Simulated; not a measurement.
**Alloy of AlP and GaP (4 of 32 Al sites exchanged), 64 atoms**

How does this alloy cell relax, and what gap do PBEsol give?

All numbers are computed with an electronic-structure code (PAW, plane waves).

## Step 1: Starting point

64 atoms (28 Al, 4 Ga, 32 P); a = 10.932 Å, b = 10.932 Å, c = 10.932 Å, α = 90.00°, β = 90.00°, γ = 90.00°. All atoms were shaken off their sites by about 0.02 Å along each axis.

Steps to follow: (2) PBEsol cell relaxation at the single k point (¼, ¼, ¼), on 1 × NVIDIA GB300 Max-Q with 8 threads of Arm Neoverse-V2.

## Step 2: PBEsol relaxation of the cell and the positions

in.yaml reads:

```yaml
crystal:
  lattice:
    - [10.932437, 0.000000, 0.000000]
    - [0.000000, 10.932437, 0.000000]
    - [0.000000, 0.000000, 10.932437]
  atoms:
    - { symbol: Al, position: [0.999565, 0.998289, 0.998425] }
    - { symbol: Al, position: [0.001734, 0.997810, 0.500239] }
    - { symbol: Al, position: [0.999273, 0.502158, 0.999554] }
    - { symbol: Al, position: [0.000003, 0.498459, 0.499999] }
    - { symbol: Al, position: [0.498934, 0.000287, 0.000699] }
    - { symbol: Al, position: [0.501000, 0.006005, 0.497366] }
    - { symbol: Al, position: [0.502703, 0.496499, 0.001953] }
    - { symbol: Al, position: [0.250006, 0.248741, 0.000699] }
    - { symbol: Al, position: [0.249703, 0.246995, 0.501124] }
    - { symbol: Al, position: [0.250349, 0.749360, 0.500567] }
    - { symbol: Al, position: [0.752099, 0.251620, 0.002246] }
    - { symbol: Al, position: [0.750548, 0.249382, 0.502106] }
    - { symbol: Al, position: [0.750907, 0.747967, 0.000729] }
    - { symbol: Al, position: [0.751737, 0.750327, 0.502083] }
    - { symbol: Al, position: [0.250822, 0.000641, 0.250604] }
    - { symbol: Al, position: [0.252590, 0.998296, 0.751654] }
    - { symbol: Al, position: [0.251409, 0.500914, 0.250310] }
    - { symbol: Al, position: [0.252524, 0.501798, 0.749267] }
    - { symbol: Al, position: [0.750848, 0.998869, 0.249078] }
    - { symbol: Al, position: [0.748155, 0.000255, 0.750343] }
    - { symbol: Al, position: [0.747801, 0.500319, 0.248917] }
    - { symbol: Al, position: [0.750183, 0.497627, 0.749459] }
    - { symbol: Al, position: [0.000118, 0.752702, 0.250060] }
    - { symbol: Al, position: [0.000273, 0.749659, 0.754572] }
    - { symbol: Al, position: [0.499678, 0.250362, 0.252267] }
    - { symbol: Al, position: [0.502865, 0.248854, 0.754155] }
    - { symbol: Al, position: [0.498381, 0.750148, 0.251817] }
    - { symbol: Al, position: [0.500569, 0.750339, 0.749486] }
    - { symbol: Ga, position: [0.500470, 0.498070, 0.498319] }
    - { symbol: Ga, position: [0.249978, 0.751508, 0.995564] }
    - { symbol: Ga, position: [0.003866, 0.251486, 0.248151] }
    - { symbol: Ga, position: [0.999562, 0.249918, 0.751403] }
    - { symbol: P, position: [0.124803, 0.126407, 0.125876] }
    - { symbol: P, position: [0.123292, 0.127278, 0.626202] }
    - { symbol: P, position: [0.123201, 0.627163, 0.124443] }
    - { symbol: P, position: [0.125315, 0.624659, 0.623709] }
    - { symbol: P, position: [0.627359, 0.122406, 0.125485] }
    - { symbol: P, position: [0.623554, 0.124493, 0.624821] }
    - { symbol: P, position: [0.622245, 0.627246, 0.126331] }
    - { symbol: P, position: [0.627330, 0.626058, 0.623499] }
    - { symbol: P, position: [0.376297, 0.374410, 0.129077] }
    - { symbol: P, position: [0.376001, 0.376226, 0.624469] }
    - { symbol: P, position: [0.374373, 0.871299, 0.122433] }
    - { symbol: P, position: [0.375240, 0.874043, 0.626074] }
    - { symbol: P, position: [0.876516, 0.375055, 0.124883] }
    - { symbol: P, position: [0.875702, 0.374990, 0.623719] }
    - { symbol: P, position: [0.873087, 0.873737, 0.121213] }
    - { symbol: P, position: [0.873877, 0.877383, 0.623923] }
    - { symbol: P, position: [0.371390, 0.123604, 0.377274] }
    - { symbol: P, position: [0.377744, 0.124490, 0.873660] }
    - { symbol: P, position: [0.372852, 0.625467, 0.375622] }
    - { symbol: P, position: [0.372470, 0.625635, 0.873162] }
    - { symbol: P, position: [0.874314, 0.127459, 0.377277] }
    - { symbol: P, position: [0.874137, 0.124859, 0.874224] }
    - { symbol: P, position: [0.873119, 0.625184, 0.375669] }
    - { symbol: P, position: [0.874976, 0.622941, 0.876747] }
    - { symbol: P, position: [0.126408, 0.378977, 0.376085] }
    - { symbol: P, position: [0.124299, 0.375234, 0.875492] }
    - { symbol: P, position: [0.121816, 0.873371, 0.373323] }
    - { symbol: P, position: [0.127508, 0.872223, 0.873340] }
    - { symbol: P, position: [0.624492, 0.373770, 0.377511] }
    - { symbol: P, position: [0.624635, 0.374560, 0.875702] }
    - { symbol: P, position: [0.623569, 0.873010, 0.371839] }
    - { symbol: P, position: [0.627919, 0.875787, 0.876009] }
  symmetry: { detect: false }
kpoints:
  mp_grid: { grid: [1, 1, 1], shift: [0.25, 0.25, 0.25] }
hamiltonian:
  xc: pbesol
scf:
  occupations: { method: fermi_dirac, width: 0.01 }
relax:
  f_tol: 0.03
  max_steps: 80
  escape_saddle: false
  adjacent_minimum: "off"
  cell: { fix: [shape] }
output:
  forces: true
  eigenvalues: true
  populations: true
```

Started as:

```console
> dft run in.yaml --threads 8 --pin off --max-ram 118750MiB --runs-dir r --events-out ev --progress --plain --backend cuda --devices 0,
```

From the report of the run (the log itself wasn't saved):

| item | value |
| --- | --- |
| plane waves | 25533 |
| k points | 1 |
| bands | 212 |
| electrons | 296 |
| SCF iterations of the last step | 6 |
| free energy (eV) | -53376.6944 |
| E at zero smearing (eV) | -53376.6944 |
| Fermi energy (eV) | 6.061 |
| largest force (eV/Å) | 0.019 on atom 4 |
| pressure (GPa) | -0.02 |

Wall time 10 s (1 × NVIDIA GB300 Max-Q with 8 threads of Arm Neoverse-V2, shared host); peak host memory 2 GiB.

Recorded steps of the relaxation (solves on a freshly chosen basis count as rows, and their energies jump a little):

| accepted step | energy change (eV) | largest force component (eV/Å) | SCF cycles | pressure (GPa) |
| --- | --- | --- | --- | --- |
| 1 | 0.000 | 0.903 | 8 | 0.13 |
| 2 | -0.372 | 0.282 | 6 | 0.08 |
| 3 | -0.414 | 0.016 | 5 | -0.02 |
| 4 | -0.414 | 0.016 | 6 | -0.02 |

Largest shifts, less the median shift:

| atom | shift (Å) | dx | dy | dz |
| --- | --- | --- | --- | --- |
| Al6 | 0.074 | -0.013 | -0.066 | 0.031 |
| Ga30 | 0.059 | 0.009 | -0.012 | 0.057 |
| P43 | 0.057 | 0.010 | 0.042 | 0.036 |
| Al26 | 0.054 | -0.030 | 0.011 | -0.043 |
| Al7 | 0.054 | -0.030 | 0.040 | -0.019 |
| Ga31 | 0.052 | -0.039 | -0.020 | 0.028 |
| P47 | 0.050 | 0.021 | 0.013 | 0.043 |
| P63 | 0.048 | 0.018 | 0.023 | 0.038 |

|  | before | after | change |
| --- | --- | --- | --- |
| a (Å) | 10.932 | 10.935 | +0.02 % |
| b (Å) | 10.932 | 10.935 | +0.02 % |
| c (Å) | 10.932 | 10.935 | +0.02 % |
| volume (Å³/atom) | 20.416 | 20.429 | +0.06 % |

Bonds in the relaxed cell, counted within a distance cut:

```csv
pair,count,mean (Å),spread (Å),least,most
Al–P,112,2.368,0.001,2.365,2.371
Ga–P,16,2.364,0.001,2.363,2.365
```

Spacing of the frontier levels at the single k point (¼, ¼, ¼): 2.04 eV (5.036 to 7.080 eV).

## Step 3: Outcome

```
             level        time  top filled to lowest empty (eV)
PBEsol, relaxation  10 s (GPU)                             2.04
```

| quantity | value |
| --- | --- |
| relaxation | 4 recorded steps, 0.41 eV gained |
| largest shift | 0.07 Å (Al6) |
| relaxed cell | a = 10.935 Å, b = 10.935 Å, c = 10.935 Å, α = 90.00°, β = 90.00°, γ = 90.00° |
| mean bonds | Al–P 2.368, Ga–P 2.364 Å |

Relaxation gains 0.41 eV, with shifts up to 0.07 Å (Al6), while the volume changes by +0.1 %. The kinds of bond differ by only 0.00 Å. With one k point the spacing samples only the states that fold onto it, so it can exceed the gap over the zone.
